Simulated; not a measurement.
# GaOs: a trial structure relaxed, part 2 of 3

Where does GaOs go from the start given, CrB type (Cmcm, No. 63)?

DFT PBE, scalar-relativistic, plane waves, PAW. The steps go on from the part before.

## (4) Full relaxation

input.yaml reads:

```yaml
crystal:
  lattice:
    - [1.4852348265, -4.8377547828, 0.0]
    - [1.4852348265, 4.8377547828, 0.0]
    - [0.0, 0.0, 4.298745944]
  atoms:
    - { symbol: Ga, position: [0.8346904469, 0.1653095531, 0.75] }
    - { symbol: Ga, position: [0.1653095531, 0.8346904469, 0.25] }
    - { symbol: Os, position: [0.5669597654, 0.4330402346, 0.75] }
    - { symbol: Os, position: [0.4330402346, 0.5669597654, 0.25] }
basis:
  ecutwfc: 420
kpoints:
  mp_grid: { grid: [16, 16, 12] }
hamiltonian:
  xc: pbe
scf:
  occupations: { method: gaussian, width: 0.1 }
output:
  forces: true
  stress: true
  eigenvalues: true
relax:
  adjacent_minimum: "off"
  f_tol: 0.01
  max_steps: 80
  cell: { stress_tol: 0.05 }
```

Launch:

```bash
$ dft run input.yaml --threads 1 --pin off --max-ram 2560MiB --backend cpu --events-out ev --progress --plain --runs-dir out
```

The log of the run:

```text
Warning: RAYON_NUM_THREADS=1 ignored (pool sized by the plan → 1); use --threads N
Engine: dft, x86_64-unknown-linux-gnu
Pseudopotentials: kind: paw
Pseudopotential: Ga, paw, valence charge 13, recommended cutoff 420 eV (normal), Ga.paw
Pseudopotential: Os, paw, valence charge 16, recommended cutoff 420 eV (normal), Os.paw
Functional definition: PBE
  parameter kappa = 0.804
  parameter beta = 0.06672455060314922
  exchange = pbe_x(kappa = kappa, mu = beta*pi^2/3)
  correlation = pbe_c(beta = beta)
Crystal: 4 atoms, lattice volume = 61.775 Å³
Basis set: ecut = 420 eV, 1207 PW (Γ), exchange–correlation on 72×72×60 points (8 copies of the dense FFT grid, shifted against one another)
Bands: 35, of which v1, the nominal top of the filled ones, is band 29 counted from 1 (28 counted from 0)
Symmetry: 8 space group operations
Space group: Cmcm (ITA 63), of the structure as read, at distance tolerance 4.0e-5 Å
k-points: 511 of 3072
Non-local potential: Ga, projectors of the file, l = 0: 2, l = 1: 2, l = 2: 3, l = 3: 1
Non-local potential: Os, projectors of the file, l = 0: 3, l = 1: 2, l = 2: 2, l = 3: 1
PAW form: soft (Blöchl's): semilocal exchange-correlation on the pseudo side does not see the compensation charge
PAW one-centre angular grid: Ga, 590 points (default); XC on 64 Gauss nodes
PAW one-centre angular grid: Os, 590 points (default); XC on 64 Gauss nodes
Initial density: superposition of atomic densities (neutral atoms: chi_scale 0, normalization atom), corrected by the library's trained network
Initial wavefunctions: pseudopotential atomic-orbital guess
Functional: x = pbe(κ = 0.804, μ = 0.2195149727645171), c = pbe(β = 0.06672455060314922)
SCF iter   1: F=—  HF=-30334.085484 eV  |F-HF|=—  |Δ(HF+E_count)|=         —  Δρ=6.86e-3  dr2=2.30e-2  ethr=1.77e-3  ⟨swp⟩=5.5  Hψ=62313  notcnv=0
preconditioner: auto → Kerker (q_TF=auto, 2.700 Å⁻¹)  [metal: Δε(μ)=0.001 eV  Ē_g=12.013 eV  σ=0.100 eV  W_gap=0.00  n_scr=22 (ndim 8)  ℏωp=30.6 eV  f_vac=0.000  D(μ)=2.89/eV (n_scr^D=26)]
SCF iter   2: F=—  HF=-30334.085479 eV  |F-HF|=—  |Δ(HF+E_count)|=   4.07e-6  Δρ=3.91e-3  dr2=7.93e-3  ethr=3.97e-5  ⟨swp⟩=1.7  Hψ=22921  notcnv=0
SCF iter   3: F=—  HF=-30334.084880 eV  |F-HF|=—  |Δ(HF+E_count)|=   6.00e-4  Δρ=5.76e-4  dr2=2.17e-4  ethr=1.37e-5  ⟨swp⟩=2.0  Hψ=21924  notcnv=0  defer=1
SCF iter   4: F=—  HF=-30334.084836 eV  |F-HF|=—  |Δ(HF+E_count)|=   4.35e-5  Δρ=3.40e-4  dr2=4.34e-5  ethr=3.74e-7  ⟨swp⟩=2.0  Hψ=27674  notcnv=0  defer=1
SCF iter   5: F=—  HF=-30334.084826 eV  |F-HF|=—  |Δ(HF+E_count)|=   1.02e-5  Δρ=9.26e-5  dr2=6.31e-6  ethr=7.49e-8  ⟨swp⟩=2.8  Hψ=28250  notcnv=0  defer=1
SCF iter   6: F=—  HF=-30334.084826 eV  |F-HF|=—  |Δ(HF+E_count)|=   6.24e-7  Δρ=2.87e-5  dr2=5.43e-7  ethr=1.09e-8  ⟨swp⟩=2.1  Hψ=20891  notcnv=0  defer=1
SCF iter   7: F=-30334.084826 eV  HF=-30334.084826 eV  |F-HF|=1.65e-8  |Δ(HF+E_count)|=   1.79e-8  Δρ=5.97e-6  dr2=3.22e-8  ethr=1.72e-10  ⟨swp⟩=7.3  Hψ=71453  notcnv=0
SCF 1 converged in 7 iterations: F = -30334.084826 eV  dr2 = 3.22e-8
relax step   1: F+E_penalty+E_count = -30334.08482560 eV  Δ(F+E_penalty+E_count) = +0.000e0 eV  max|allowed force component| = 1.112e-1 eV/Å  Δτ_max = 0.0000 Å  P = -0.307 GPa  Ω = 61.775 Å³  (7 SCF iters, dr2 threshold 1.00e-7 eV, accepted)
Crystal: 4 atoms, lattice volume = 61.560 Å³
Basis set: ecut = 420 eV, 1203 PW (Γ), exchange–correlation on 72×72×60 points (8 copies of the dense FFT grid, shifted against one another)
Initial density: handed on by an earlier stage of this run
Initial wavefunctions: those handed on with the density
iter 1 solved again at ethr=1.35e-6 eV; its pass at ethr=3.10e-3 eV (dr2=7.86e-4 eV) is discarded
SCF iter   1: F=—  HF=-30334.086454 eV  |F-HF|=—  |Δ(HF+E_count)|=         —  Δρ=1.83e-3  dr2=8.08e-4  ethr=1.35e-6  ⟨swp⟩=2.0  Hψ=88365  notcnv=0
preconditioner: auto → Kerker (q_TF=auto, 2.701 Å⁻¹)  [metal: Δε(μ)=0.005 eV  Ē_g=12.009 eV  σ=0.100 eV  W_gap=0.03  n_scr=22 (ndim 8)  ℏωp=30.7 eV  f_vac=0.000  D(μ)=2.80/eV (n_scr^D=22)]
SCF iter   2: F=—  HF=-30334.086324 eV  |F-HF|=—  |Δ(HF+E_count)|=   1.30e-4  Δρ=1.02e-3  dr2=3.15e-4  ethr=1.35e-6  ⟨swp⟩=1.0  Hψ=17885  notcnv=0
SCF iter   3: F=—  HF=-30334.086285 eV  |F-HF|=—  |Δ(HF+E_count)|=   3.90e-5  Δρ=1.24e-4  dr2=1.82e-5  ethr=5.42e-7  ⟨swp⟩=2.4  Hψ=27589  notcnv=0
SCF iter   4: F=—  HF=-30334.086282 eV  |F-HF|=—  |Δ(HF+E_count)|=   3.01e-6  Δρ=5.90e-5  dr2=1.24e-6  ethr=3.14e-8  ⟨swp⟩=2.0  Hψ=28450  notcnv=0
iter 5 did not close the SCF: its close was put off for the readings that it lacked (scf_convergence_deferred on its scf_iter line)
SCF iter   5: F=-30334.086280 eV  HF=-30334.086280 eV  |F-HF|=9.03e-8  |Δ(HF+E_count)|=   1.66e-6  Δρ=2.01e-5  dr2=2.52e-7  ethr=2.13e-9  ⟨swp⟩=2.0  Hψ=27929  notcnv=0
SCF iter   6: F=-30334.086280 eV  HF=-30334.086280 eV  |F-HF|=1.53e-8  |Δ(HF+E_count)|=   2.03e-8  Δρ=6.28e-6  dr2=2.99e-8  ethr=4.34e-10  ⟨swp⟩=2.0  Hψ=63765  notcnv=0
SCF 2 converged in 6 iterations: F = -30334.086280 eV  dr2 = 2.99e-8
relax step   2: F+E_penalty+E_count = -30334.08628018 eV  Δ(F+E_penalty+E_count) = -1.455e-3 eV  max|allowed force component| = 5.276e-2 eV/Å  Δτ_max = 0.0117 Å  P = +0.415 GPa  Ω = 61.560 Å³  energy of the carried Pulay correction = +1.036e-4 eV  (6 SCF iters, dr2 threshold 4.00e-7 eV, accepted)
Crystal: 4 atoms, lattice volume = 61.728 Å³
iter 1 solved again at ethr=1.53e-7 eV; its pass at ethr=3.10e-3 eV (dr2=8.87e-5 eV) is discarded
SCF iter   1: F=—  HF=-30334.086963 eV  |F-HF|=—  |Δ(HF+E_count)|=         —  Δρ=6.69e-4  dr2=1.02e-4  ethr=1.53e-7  ⟨swp⟩=3.0  Hψ=81780  notcnv=0
preconditioner: auto → Kerker (q_TF=auto, 2.700 Å⁻¹)  [metal: Δε(μ)=0.001 eV  Ē_g=11.992 eV  σ=0.100 eV  W_gap=0.00  n_scr=22 (ndim 8)  ℏωp=30.6 eV  f_vac=0.000  D(μ)=2.83/eV (n_scr^D=26)]
SCF iter   2: F=—  HF=-30334.086975 eV  |F-HF|=—  |Δ(HF+E_count)|=   1.21e-5  Δρ=3.69e-4  dr2=3.57e-5  ethr=1.53e-7  ⟨swp⟩=1.0  Hψ=17885  notcnv=0
SCF iter   3: F=—  HF=-30334.086968 eV  |F-HF|=—  |Δ(HF+E_count)|=   6.93e-6  Δρ=4.02e-5  dr2=1.50e-6  ethr=6.16e-8  ⟨swp⟩=2.1  Hψ=23430  notcnv=0
iter 4 did not close the SCF: its close was put off for the readings that it lacked (scf_convergence_deferred on its scf_iter line)
SCF iter   4: F=-30334.086968 eV  HF=-30334.086968 eV  |F-HF|=2.73e-8  |Δ(HF+E_count)|=   4.32e-7  Δρ=7.09e-6  dr2=5.27e-8  ethr=2.59e-9  ⟨swp⟩=2.1  Hψ=27830  notcnv=0
iter 5 did not close the SCF: its close was put off for the readings that it lacked (scf_convergence_deferred on its scf_iter line)
SCF iter   5: F=-30334.086968 eV  HF=-30334.086968 eV  |F-HF|=1.57e-8  |Δ(HF+E_count)|=   6.52e-9  Δρ=3.96e-6  dr2=6.31e-9  ethr=9.08e-11  ⟨swp⟩=2.0  Hψ=28419  notcnv=0
SCF iter   6: F=-30334.086968 eV  HF=-30334.086968 eV  |F-HF|=3.63e-9  |Δ(HF+E_count)|=   5.14e-9  Δρ=1.73e-6  dr2=2.19e-9  ethr=1.09e-11  ⟨swp⟩=1.6  Hψ=51520  notcnv=0
SCF 3 converged in 6 iterations: F = -30334.086968 eV  dr2 = 2.19e-9
relax step   3: F+E_penalty+E_count = -30334.08696753 eV  Δ(F+E_penalty+E_count) = -6.873e-4 eV  max|allowed force component| = 8.254e-3 eV/Å  Δτ_max = 0.0035 Å  P = -0.059 GPa  Ω = 61.728 Å³  energy of the carried Pulay correction = +2.229e-5 eV  (6 SCF iters, dr2 threshold 4.00e-7 eV, accepted)
iter 1 solved again at ethr=1.81e-8 eV; its pass at ethr=3.10e-3 eV (dr2=1.05e-5 eV) is discarded
SCF iter   1: F=—  HF=-30334.086975 eV  |F-HF|=—  |Δ(HF+E_count)|=         —  Δρ=1.27e-4  dr2=1.00e-5  ethr=1.81e-8  ⟨swp⟩=2.0  Hψ=76433  notcnv=0
preconditioner: auto → Kerker (q_TF=auto, 2.700 Å⁻¹)  [metal: Δε(μ)=0.003 eV  Ē_g=11.992 eV  σ=0.100 eV  W_gap=0.01  n_scr=22 (ndim 8)  ℏωp=30.6 eV  f_vac=0.000  D(μ)=2.83/eV (n_scr^D=22)]
SCF iter   2: F=—  HF=-30334.087001 eV  |F-HF|=—  |Δ(HF+E_count)|=   2.63e-5  Δρ=6.98e-5  dr2=3.65e-6  ethr=1.73e-8  ⟨swp⟩=1.0  Hψ=17885  notcnv=0
SCF iter   3: F=—  HF=-30334.087000 eV  |F-HF|=—  |Δ(HF+E_count)|=   8.06e-7  Δρ=9.88e-6  dr2=8.13e-8  ethr=6.30e-9  ⟨swp⟩=2.0  Hψ=23001  notcnv=0
iter 4 did not close the SCF: its close was put off for the readings that it lacked (scf_convergence_deferred on its scf_iter line)
SCF iter   4: F=-30334.087000 eV  HF=-30334.087000 eV  |F-HF|=3.27e-9  |Δ(HF+E_count)|=   2.82e-8  Δρ=2.55e-6  dr2=3.60e-9  ethr=1.40e-10  ⟨swp⟩=2.0  Hψ=28695  notcnv=0
iter 5 did not close the SCF: its close was put off for the readings that it lacked (scf_convergence_deferred on its scf_iter line)
SCF iter   5: F=-30334.087000 eV  HF=-30334.087000 eV  |F-HF|=4.05e-9  |Δ(HF+E_count)|=  6.91e-10  Δρ=1.80e-6  dr2=1.62e-9  ethr=6.21e-12  ⟨swp⟩=2.0  Hψ=28953  notcnv=0
SCF iter   6: F=-30334.087000 eV  HF=-30334.087000 eV  |F-HF|=1.27e-10  |Δ(HF+E_count)|=   1.44e-9  Δρ=5.11e-7  dr2=2.76e-10  ethr=2.79e-12  ⟨swp⟩=1.9  Hψ=51549  notcnv=0
SCF 4 converged in 6 iterations: F = -30334.087000 eV  dr2 = 2.76e-10
relax step   4: F+E_penalty+E_count = -30334.08700037 eV  Δ(F+E_penalty+E_count) = -3.284e-5 eV  max|allowed force component| = 4.853e-3 eV/Å  Δτ_max = 0.0007 Å  P = -0.017 GPa  Ω = 61.728 Å³  energy of the carried Pulay correction = +2.230e-5 eV  (6 SCF iters, dr2 threshold 6.92e-8 eV, accepted)
Crystal: 4 atoms, lattice volume = 61.740 Å³
iter 1 solved again at ethr=3.28e-8 eV; its pass at ethr=3.10e-3 eV (dr2=1.90e-5 eV) is discarded
SCF iter   1: F=—  HF=-30334.086984 eV  |F-HF|=—  |Δ(HF+E_count)|=         —  Δρ=1.50e-4  dr2=1.74e-5  ethr=3.28e-8  ⟨swp⟩=2.0  Hψ=76526  notcnv=0
preconditioner: auto → Kerker (q_TF=auto, 2.700 Å⁻¹)  [metal: Δε(μ)=0.001 eV  Ē_g=11.991 eV  σ=0.100 eV  W_gap=0.01  n_scr=22 (ndim 8)  ℏωp=30.6 eV  f_vac=0.000  D(μ)=2.82/eV (n_scr^D=22)]
SCF iter   2: F=—  HF=-30334.087016 eV  |F-HF|=—  |Δ(HF+E_count)|=   3.13e-5  Δρ=8.26e-5  dr2=6.53e-6  ethr=3.00e-8  ⟨swp⟩=1.0  Hψ=17885  notcnv=0
SCF iter   3: F=—  HF=-30334.087008 eV  |F-HF|=—  |Δ(HF+E_count)|=   7.66e-6  Δρ=1.41e-5  dr2=1.76e-7  ethr=1.13e-8  ⟨swp⟩=2.0  Hψ=23049  notcnv=0
SCF iter   4: F=—  HF=-30334.087008 eV  |F-HF|=—  |Δ(HF+E_count)|=   2.62e-8  Δρ=9.57e-6  dr2=3.79e-8  ethr=3.04e-10  ⟨swp⟩=2.0  Hψ=28718  notcnv=0
iter 5 did not close the SCF: its close was put off for the readings that it lacked (scf_convergence_deferred on its scf_iter line)
SCF iter   5: F=-30334.087008 eV  HF=-30334.087008 eV  |F-HF|=3.31e-10  |Δ(HF+E_count)|=   4.40e-8  Δρ=2.63e-6  dr2=4.44e-9  ethr=6.54e-11  ⟨swp⟩=2.0  Hψ=27809  notcnv=0
SCF iter   6: F=-30334.087008 eV  HF=-30334.087008 eV  |F-HF|=6.69e-10  |Δ(HF+E_count)|=  6.62e-10  Δρ=9.14e-7  dr2=7.59e-10  ethr=7.66e-12  ⟨swp⟩=2.2  Hψ=61152  notcnv=0
SCF 5 converged in 6 iterations: F = -30334.087008 eV  dr2 = 7.59e-10
relax step   5: F+E_penalty+E_count = -30334.08700780 eV  Δ(F+E_penalty+E_count) = -7.432e-6 eV  max|allowed force component| = 1.080e-3 eV/Å  Δτ_max = 0.0007 Å  P = -0.006 GPa  Ω = 61.740 Å³  energy of the carried Pulay correction = +1.679e-5 eV  (6 SCF iters, dr2 threshold 1.51e-8 eV, accepted)
Initial wavefunctions: pseudopotential atomic-orbital guess (no wavefunctions were taken with the density)
iter 1 solved again at ethr=9.35e-8 eV; its pass at ethr=3.10e-3 eV (dr2=5.42e-5 eV) is discarded
SCF iter   1: F=—  HF=-30334.086900 eV  |F-HF|=—  |Δ(HF+E_count)|=         —  Δρ=2.16e-4  dr2=6.00e-7  ethr=9.35e-8  ⟨swp⟩=3.0  Hψ=105452  notcnv=0
preconditioner: auto → Kerker (q_TF=auto, 2.700 Å⁻¹)  [metal: Δε(μ)=0.001 eV  Ē_g=11.992 eV  σ=0.100 eV  W_gap=0.01  n_scr=22 (ndim 8)  ℏωp=30.6 eV  f_vac=0.000  D(μ)=2.82/eV (n_scr^D=22)]
SCF iter   2: F=—  HF=-30334.086983 eV  |F-HF|=—  |Δ(HF+E_count)|=   8.31e-5  Δρ=1.10e-4  dr2=1.55e-7  ethr=1.04e-9  ⟨swp⟩=1.3  Hψ=19616  notcnv=0
SCF iter   3: F=—  HF=-30334.087004 eV  |F-HF|=—  |Δ(HF+E_count)|=   2.12e-5  Δρ=4.42e-7  dr2=7.75e-11  ethr=2.68e-10  ⟨swp⟩=1.0  Hψ=17885  notcnv=0
iter 4 did not close the SCF: its close was put off for the readings that it lacked (scf_convergence_deferred on its scf_iter line)
SCF iter   4: F=-30334.087004 eV  HF=-30334.087004 eV  |F-HF|=1.09e-11  |Δ(HF+E_count)|=  1.20e-10  Δρ=1.49e-7  dr2=1.66e-11  ethr=1.00e-12  ⟨swp⟩=2.0  Hψ=30269  notcnv=0
iter 5 did not close the SCF: its close was put off for the readings that it lacked (scf_convergence_deferred on its scf_iter line)
SCF iter   5: F=-30334.087004 eV  HF=-30334.087004 eV  |F-HF|=3.64e-12  |Δ(HF+E_count)|=  2.18e-11  Δρ=5.88e-8  dr2=2.77e-12  ethr=1.00e-12  ⟨swp⟩=1.0  Hψ=17885  notcnv=0
iter 6 did not close the SCF: its close was put off for the readings that it lacked (scf_convergence_deferred on its scf_iter line)
SCF iter   6: F=-30334.087004 eV  HF=-30334.087004 eV  |F-HF|=0.00e0  |Δ(HF+E_count)|=  3.64e-12  Δρ=3.59e-8  dr2=6.94e-13  ethr=1.00e-12  ⟨swp⟩=1.0  Hψ=17885  notcnv=0
iter 7 did not close the SCF: its close was put off for the readings that it lacked (scf_convergence_deferred on its scf_iter line)
SCF iter   7: F=-30334.087004 eV  HF=-30334.087004 eV  |F-HF|=7.28e-12  |Δ(HF+E_count)|=  3.64e-12  Δρ=8.65e-9  dr2=3.27e-14  ethr=1.00e-12  ⟨swp⟩=1.0  Hψ=17885  notcnv=0
SCF iter   8: F=-30334.087004 eV  HF=-30334.087004 eV  |F-HF|=1.46e-11  |Δ(HF+E_count)|=  2.18e-11  Δρ=2.08e-9  dr2=1.42e-15  ethr=1.00e-12  ⟨swp⟩=2.0  Hψ=42036  notcnv=0
SCF 6 converged in 8 iterations: F = -30334.087004 eV  dr2 = 1.42e-15
relax step   6: F+E_penalty+E_count = -30334.08700399 eV  Δ(F+E_penalty+E_count) = +3.815e-6 eV  max|allowed force component| = 1.073e-3 eV/Å  Δτ_max = 0.0000 Å  P = -0.006 GPa  Ω = 61.740 Å³  stress off target by 1.33e-2 GPa  SCF on the basis re-selected at this cell (its energy is not comparable with the rows above)  (8 SCF iters)
basis re-selected at this cell: Δ(F+E_penalty+E_count) = +3.815e-6 eV, ΔP = +0.000 GPa vs the last step (what re-selecting the basis moved, of the pressure what is left beyond the Pulay correction that the steps carried, after the strain that the cell walked since its last selection, with what the two solves' SCF thresholds leave and, on support functions, any second-order correction that the steps lacked; it is no measure of the basis error at this ecutwfc). This SCF's stress stands 1.33e-2 GPa from its target on what of the cell is left free (relax.cell.stress_tol is 5.00e-2 GPa) and its largest allowed force component is 1.07e-3 eV/Å (relax.f_tol is 1.00e-2 eV/Å): within both
SCF converged after 8 iterations
Free energy (F): -30334.087004 eV
Harris-Foulkes:  -30334.087004 eV  (|F-HF|=1.46e-11)
Internal energy: -30334.072900 eV  (E = F + TS)
E sigma→0 (E₀):  -30334.079952 eV
Entropy (-TS):   -0.014104 eV (-3.526 meV/atom)
Fermi energy:    17.610053 eV
--- Per-component energies (eV) ---
  E_band       = -244.269420
  E_kinetic    = 1359.023705
  E_local      = -5248.184413  (includes V_loc(G=0)·N_el)
  E_nonlocal   = 846.594613
  E_hartree    = 2363.087290
  E_xc         = -671.344102
  E_vxc        = -683.854278  (∫ρ·V_xc dr)
  E_paw        = -22002.815125  (= ΣΔE_a)
  E_vpaw       = -1244.023249  (= ΣTr[D̂ρ^β])
  E_aug_tail   = -0.000381  (compensation charges beyond the density's cutoff)
  E_ewald      = -6980.434489
  E_smearing   = -0.014104  (= −TS)
  E_closure    = -0.000000  (closes the sum)
  Σ components = -30334.087004   (vs F -30334.087004, Δ=0.00e0)
--- Forces (eV/Å), atoms counted from 1 ---
  atom   1  Ga    -0.00000000    -0.00045780     0.00000000
  atom   2  Ga     0.00000000     0.00045780     0.00000000
  atom   3  Os     0.00000000    -0.00107259     0.00000000
  atom   4  Os    -0.00000000     0.00107259     0.00000000
  max |Σ_I F_I| component: 0.00e0 eV/Å
--- Stress (GPa, compression-positive) ---
       -0.013305       0.000000      -0.000000
        0.000000      -0.008619      -0.000000
       -0.000000      -0.000000       0.003984
  P = ⅓ Tr σ = -0.0060 GPa (-0.060 kbar)
--- Band table (eV; the first three rows and the last of 511) ---
  k-point 0: bands = ["-68.4133", "-68.3235", "-28.4354", "-27.8985", "-27.6895", "-27.6678", "-27.6000", "-27.5456", "2.7776", "2.8412", "2.8773", "2.9182", "2.9342", "3.0005", "3.0079", "3.0184", "3.0397", "3.0572", "6.2844", "10.3243", "12.6257", "13.7734", "13.7982", "14.1384", "15.6633", "15.7298", "15.9056", "16.7528", "16.7972", "17.3960", "18.5396", "19.2795", "20.0295", "23.9262", "25.0413"]
  k-point 1: bands = ["-68.4118", "-68.3251", "-28.4287", "-27.9136", "-27.6855", "-27.6657", "-27.5956", "-27.5477", "2.7792", "2.8404", "2.8754", "2.9232", "2.9352", "2.9947", "3.0036", "3.0237", "3.0396", "3.0559", "6.3539", "10.2819", "12.6476", "13.7526", "13.8009", "14.0509", "15.5647", "15.6134", "15.8866", "16.7370", "16.8555", "17.4411", "18.5381", "19.2295", "20.2841", "23.7308", "24.8331"]
  k-point 2: bands = ["-68.4073", "-68.3296", "-28.4091", "-27.9544", "-27.6739", "-27.6597", "-27.5863", "-27.5538", "2.7837", "2.8382", "2.8730", "2.9354", "2.9381", "2.9850", "2.9912", "3.0319", "3.0395", "3.0520", "6.5603", "10.1554", "12.6984", "13.5051", "13.6325", "14.1519", "15.2931", "15.5173", "15.8570", "16.5714", "17.1045", "17.4986", "18.5306", "19.0737", "20.8407", "23.3373", "24.6688"]
  k-point 510: bands = ["-68.3686", "-68.3686", "-28.2176", "-28.2176", "-27.6068", "-27.6068", "-27.5956", "-27.5956", "2.8094", "2.8094", "2.9469", "2.9469", "2.9545", "2.9545", "2.9939", "2.9939", "3.0407", "3.0407", "9.6653", "9.6653", "10.8406", "10.8406", "13.7033", "13.7033", "14.5038", "14.5038", "15.8587", "15.8587", "18.1030", "18.1030", "18.8186", "18.8186", "24.9814", "24.9814", "26.4719"]
--- Relaxed structure (5 steps of the walk, 5 accepted, 1 SCFs on fresh bases) ---
  F+E_penalty+E_count = -30334.08700399 eV   max|allowed force component| = 1.073e-3 eV/Å   (the final SCF, on the basis selected at the relaxed cell)
  cell:  # Å, volume = 61.7398 Å³
    - [1.4827594861833027, -4.822409869623946, 0.0]
    - [1.4827594861833027, 4.822409869623946, 0.0]
    - [0.0, 0.0, 4.317181386072862]
  atoms:
    - { symbol: Ga, position: [0.8343051319251724, 0.1656948680748278, 0.7500000000000001] }
    - { symbol: Ga, position: [0.1656948680748278, 0.8343051319251724, 0.25] }
    - { symbol: Os, position: [0.5660909040879607, 0.4339090959120395, 0.7500000000000001] }
    - { symbol: Os, position: [0.4339090959120395, 0.5660909040879607, 0.25] }
```

Wall time 3.2 min (1 thread of Intel Xeon 6975P-C (Granite Rapids), shared host); peak memory 1 GiB.

The steps of the relaxation:

```
step  energy from step 1 (eV/cell)  largest force component (eV/Å)  pressure (GPa)  volume (Å³)
   1                        0.0000                          0.1112           -0.31        61.77
   2                       -0.0015                          0.0528            0.42        61.56
   3                       -0.0021                          0.0083           -0.06        61.73
   4                       -0.0022                          0.0049           -0.02        61.73
   5                       -0.0022                          0.0011           -0.01        61.74
   6                       -0.0022                          0.0011           -0.01        61.74
```

Step 1 is the start. Step 6 repeats the geometry before it on a plane-wave basis chosen anew for that cell, so its energy need not be comparable with the rows above.

Lengths and angles in the start's conventional setting:

|  | before | after | change |
| --- | --- | --- | --- |
| a (Å) | 2.970 | 2.966 | -0.2 % |
| b (Å) | 9.676 | 9.645 | -0.3 % |
| c (Å) | 4.299 | 4.317 | +0.4 % |
| volume (Å³/atom) | 15.44 | 15.43 | -0.1 % |
| shortest distance (Å) | 2.510 | 2.507 | -0.1 % |
| space group (0.01 Å) | Cmcm | Cmcm | same |

Forces and stress were held to the start's 8 operations: a distortion of lower symmetry was not tested.

(Part 2 of 3 ends here.)
